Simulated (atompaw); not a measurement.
**Tellurium: generating and testing a PAW (atompaw) potential**

Aim: build the potential from the settings below, then test how well it stands in for the atom: scattering, ghost states and the plane-wave cutoff that it needs.

The numbers are computed with atompaw 4.2.0.5 (PBE, scalar-relativistic, spin-unpolarised reference atom).

**1. Starting point**

The settings as typed:

```json
{"element": "tellurium (Te, Z = 52)", "type": "PAW", "frozen core": "[Ar] 3d10", "valence charge": "24", "reference configuration": "4s2 4p6 4d10 5s1.5 5p4.5", "partial waves": "4s (bound): rc 1.00 bohr; 5s (bound): rc 1.10 bohr; 4p (bound): rc 1.40 bohr; 5p (bound): rc 1.55 bohr; 4d (bound): rc 1.55 bohr; 4d channel at -2.2 Ry: rc 1.20 bohr; 4f channel at 1.79 Ry: rc 1.55 bohr", "local potential": "bessel scheme, radius 1.10 bohr", "core correction": "smooth core density matched at 0.95 bohr", "augmentation charge": "besselshape compensation charge, radius 1.15 bohr; PAW radius 1.55 bohr; waves and projectors: custom rrkj gramschmidtortho"}
```

An earlier all-electron run gives the scale for the radii.

All-electron outer shells of the reference configuration (PBE, scalar-relativistic, ld1.x):

| shell | level (eV) | outermost node (bohr) | outermost maximum (bohr) |
| --- | --- | --- | --- |
| 3p | -804.63 | 0.13 | 0.29 |
| 3d | -560.77 | – | 0.24 |
| 4s | -165.10 | 0.38 | 0.70 |
| 4p | -115.12 | 0.38 | 0.74 |
| 4d | -42.33 | 0.36 | 0.81 |
| 5s | -15.49 | 0.91 | 1.80 |
| 5p | -6.23 | 1.00 | 2.17 |

**2. The generation run**

Contents of Te.input:

```
Te 52
GGA-PBE scalarrelativistic loggrid 1500 logderivrange -14 5 476
5 5 4 0 0 0
5 0 1.5
5 1 4.5
0 0 0
c
c
c
v
v
c
c
v
v
c
v
3
1.55 1.15 1.10 0.95
n
n
y
-2.2
n
y
1.79
n
custom rrkj gramschmidtortho besselshape
bessel
1.00
1.10
1.40
1.55
1.55
1.20
1.55
PWSCFOUT
UPFDX 0.0125d0 UPFXMIN -7.d0 UPFZMESH 52.d0
END
```

Launch:

```console
$ atompaw < Te.input > Te.log
```

What the program wrote to the file Te (summary file):

```text
 Completed calculations for Te (AE)

 Exchange-correlation type: GGA, Perdew-Burke-Ernzerhof

 Radial integration grid is logarithmic 
 r0 =   1.6774151E-04 h =   8.7225585E-03   n =      1500 rmax =   8.0000000E+01

 Scalar relativistic calculation

 AEatom converged in  31 iterations
   nz     =  52.00
   delta  =       8.734134024037E-17

 All Electron Orbital energies:         
  n  l      occupancy      energy
  1  0      2.0000000E+00 -2.3247642E+03
  2  0      2.0000000E+00 -3.5654581E+02
  3  0      2.0000000E+00 -7.0996721E+01
  4  0      2.0000000E+00 -1.2134760E+01
  5  0      1.5000000E+00 -1.1384645E+00
  2  1      6.0000000E+00 -3.2006461E+02
  3  1      6.0000000E+00 -5.9139432E+01
  4  1      6.0000000E+00 -8.4610030E+00
  5  1      4.5000000E+00 -4.5812600E-01
  3  2      1.0000000E+01 -4.1216070E+01
  4  2      1.0000000E+01 -3.1114039E+00

 Total energy
   Total                    :   -13588.62500036791789

 ---
 Completed calculations for Te (SC)

 Exchange-correlation type: GGA, Perdew-Burke-Ernzerhof

 Radial integration grid is logarithmic 
 r0 =   1.6774151E-04 h =   8.7225585E-03   n =      1500 rmax =   8.0000000E+01

 Scalar relativistic calculation

 SCatom converged in   4 iterations
   nz     =  52.00
   delta  =       2.342727861696E-16

 Valence Electron Orbital energies:         
  n  l      occupancy      energy
   4  0      2.0000000E+00 -1.2134760E+01
   5  0      1.5000000E+00 -1.1384645E+00
   4  1      6.0000000E+00 -8.4610030E+00
   5  1      4.5000000E+00 -4.5812600E-01
   4  2      1.0000000E+01 -3.1114039E+00

 Total energy
   Total                    :   -13588.62500037125574
   Valence                  :     -835.72234437430780

 PAW parameters: 
       lmax =            3
         rc =    1.5516582664203495     
        irc =         1048
   rc_shape =    1.1534066857346765     
    rc_vloc =    1.1041774000432660     
    rc_core =   0.95198390281663248     
   Vloc: truncated form - Vps(r)=A.sin(qr)/r for r<rc
   Projector type: RRKJ pseudization + Gram-Schmidt ortho.
   Bessel compensation charge shape zeroed at   1.1534E+00

 Number of basis functions     7
 No.   n  nodes  l      Energy         Cp coeff         Occ
  1    4    3    0   -0.1213476E+02  0.1000000E+01  0.2000000E+01
  2    5    4    0   -0.1138464E+01  0.8027443E+00  0.1500000E+01
  3    4    2    1   -0.8461003E+01  0.1000000E+01  0.6000000E+01
  4    5    3    1   -0.4581260E+00  0.6707630E+00  0.4500000E+01
  5    4    1    2   -0.3111404E+01  0.1000000E+01  0.1000000E+02
  6  999    2    2   -0.2200000E+01  0.2979297E+00  0.0000000E+00
  7  999    0    3    0.1790000E+01  0.1000000E+01  0.0000000E+00

 Eigenvalues of overlap operator (in the basis of projectors):
    1        2.97089719E-03
    2        1.75052428E-01
    3        1.04225954E+00
    4        3.95732626E+00
    5        4.91268804E+00
    6        2.72239252E+01
    7        6.06008070E+01

 Orbital leakage outside PAW augmentation regions
   orb  is_core?  %out_of_sphere
   1 0    T           0.00
   2 0    T          -0.00
   3 0    T           0.00
   4 0    F           0.73
   5 0    F          77.55
   2 1    T          -0.00
   3 1    T           0.00
   4 1    F           1.79
   5 1    F          89.97
   3 2    T           0.00
   4 2    F           8.17

 Summary of PAW energies
   Total valence energy     :   -835.71970363434230
   Smooth energy            :    341.65703212676749
   One center               :  -1177.37673576110979
   Smooth kinetic           :    118.26389841413516
   Vloc energy              :     75.90982018068945
   Smooth exch-corr         :    -31.83887024363736
   One-center xc            :   -319.13664598053759
```

It took 2.4 s on 1 thread of AMD EPYC 9R45, shared host.

Partial waves on a coarse radial grid (AE all-electron, PS pseudo):

```csv
r (bohr),4s AE,4s PS,4d AE,4d PS
0.060,0.4080,0.3125,-0.1453,0.0007
0.119,0.2367,0.6076,-0.4445,0.0058
0.179,-0.4631,0.8838,-0.5948,0.0191
0.238,-0.7634,1.1220,-0.5309,0.0435
0.298,-0.6055,1.3226,-0.3154,0.0818
0.358,-0.1880,1.4760,-0.0308,0.1345
0.417,0.2845,1.5786,0.2561,0.1999
0.477,0.7098,1.6345,0.5184,0.2782
0.537,1.0285,1.6448,0.7336,0.3653
0.596,1.2286,1.6158,0.8942,0.4556
0.656,1.3291,1.5535,1.0074,0.5476
0.715,1.3474,1.4674,1.0751,0.6337
0.775,1.3067,1.3627,1.1072,0.7121
0.835,1.2265,1.2478,1.1099,0.7776
0.894,1.1252,1.1308,1.0909,0.8261
0.954,1.0116,1.0121,1.0556,0.8576
1.013,0.8978,0.8978,1.0098,0.8705
1.073,0.7859,0.7859,0.9561,0.8658
1.133,0.6811,0.6811,0.8982,0.8450
1.192,0.5870,0.5870,0.8395,0.8115
1.252,0.5013,0.5013,0.7796,0.7674
1.312,0.4257,0.4257,0.7209,0.7170
1.371,0.3608,0.3608,0.6651,0.6645
1.431,0.3036,0.3036,0.6109,0.6111
1.490,0.2554,0.2554,0.5606,0.5607
1.550,0.2136,0.2136,0.5126,0.5126
```

**3. Logarithmic derivatives**

Taken from the files of the generation run. The phase is arctan(r·u′/u) with u = r·R, unwrapped, with energies in Ry. A pole is an energy at which the radial function vanishes at the test radius. The pseudo phase is shifted by a multiple of π to meet the all-electron one at the reference energy. Levels narrower than the energy grid can be missing from the poles. The last column is the largest difference on the grid between −1 and +1 Ry.

| channel | radius (bohr) | reference (Ry) | poles AE | poles PS | window around the reference with phases within 0.05 rad (Ry) | largest difference near zero (rad) |
| --- | --- | --- | --- | --- | --- | --- |
| s | 1.55 | -1.14 | -11.86 | -11.86 | the whole range | 0.001 |
| p | 1.55 | -0.46 | -7.98 | -7.97 | below 2.6 | 0.004 |
| d | 1.55 | -3.11 | -2.02 | -2.02 | the whole range | 0.000 |
| f | 1.55 | 1.79 | 4.60 | none | below 3.9 | 0.017 |

Phases (rad) along the scan:

```csv
E (Ry),f AE,f PS,d AE,d PS
-14.00,1.407,1.410,1.386,1.387
-13.04,1.401,1.405,1.378,1.379
-12.08,1.395,1.399,1.369,1.369
-11.12,1.389,1.393,1.357,1.358
-10.16,1.381,1.386,1.343,1.344
-9.20,1.373,1.378,1.326,1.327
-8.24,1.363,1.369,1.304,1.304
-7.28,1.352,1.359,1.272,1.272
-6.32,1.338,1.346,1.221,1.222
-5.36,1.322,1.331,1.123,1.123
-4.40,1.302,1.312,0.823,0.824
-3.44,1.276,1.287,-0.756,-0.755
-2.48,1.240,1.253,-1.473,-1.473
-1.52,1.188,1.203,-1.637,-1.637
-0.56,1.101,1.118,-1.719,-1.719
0.40,0.927,0.944,-1.781,-1.781
1.36,0.436,0.442,-1.843,-1.842
2.32,-0.737,-0.723,-1.916,-1.914
3.28,-1.317,-1.277,-2.019,-2.012
4.24,-1.523,-1.467,-2.186,-2.165
```

**4. Plane-wave convergence, by spherical Bessel functions**

This step uses the generator's waves and projectors in a separate script. Basis: spherical Bessel functions vanishing at 20 bohr, q² up to the cutoff; potential fixed at the reference.

All-electron valence levels (Ry): 4s -12.1348, 5s -1.1385, 4p -8.4610, 5p -0.4581, 4d -3.1114. The lowest levels of each channel (Ry) by cutoff; the last column sums, over occupied levels, occupation times the distance from the level at 400 Ry. A positive value at high cutoff is not a bound level.

```csv
cutoff (Ry),s #1,s #2,p #1,p #2,d #1,f #1,Σ f·Δε (mRy)
8,-9.6221,-0.6659,-1.1965,-0.0182,-0.8359,0.1129,74056.6
12,-10.8658,-0.8652,-3.2189,-0.2670,-1.8304,0.1129,48070.7
21,-11.8343,-1.0638,-7.7340,-0.4523,-2.8497,0.1129,7718.0
30,-12.0451,-1.1141,-8.3977,-0.4578,-3.0552,0.1129,1159.4
40,-12.1178,-1.1321,-8.4568,-0.4579,-3.1066,0.1129,118.1
55,-12.1328,-1.1369,-8.4596,-0.4581,-3.1108,0.1129,21.8
70,-12.1341,-1.1380,-8.4607,-0.4581,-3.1112,0.1129,6.4
90,-12.1341,-1.1384,-8.4609,-0.4581,-3.1113,0.1129,3.1
120,-12.1344,-1.1384,-8.4610,-0.4581,-3.1114,0.1129,0.9
160,-12.1345,-1.1385,-8.4610,-0.4581,-3.1115,0.1129,0.4
400,-12.1346,-1.1385,-8.4610,-0.4581,-3.1115,0.1129,0.0
```

The sum stays within 10 mRy from 70 Ry and within 1 mRy from 120 Ry. The sum leaves out empty levels, which can need more. Ghost test: no level below the all-electron spectrum of its channel (s, p, d, f tested).

**5. Summary of results**

```
                                                quantity                                     value
               cutoffs for 10 and 1 mRy, occupied levels                          70 Ry and 120 Ry
                                            bound ghosts                                none found
largest phase difference near zero energy, channels read                                 0.017 rad
         lowest eigenvalue of the overlap (Bessel basis)                                 0.069 (d)
        share of valence orbitals outside the PAW sphere  4s 1 %, 5s 78 %, 4p 2 %, 5p 90 %, 4d 8 %
                                                UPF file                                   written
```

What this shows: By its cutoff, 70 Ry for the looser tolerance, it is of middling hardness. It is free of bound ghosts as far as tested. Near zero energy the phases of the channels with partial waves agree within 0.017 rad. These are tests on the free atom; a crystal test is still owed.
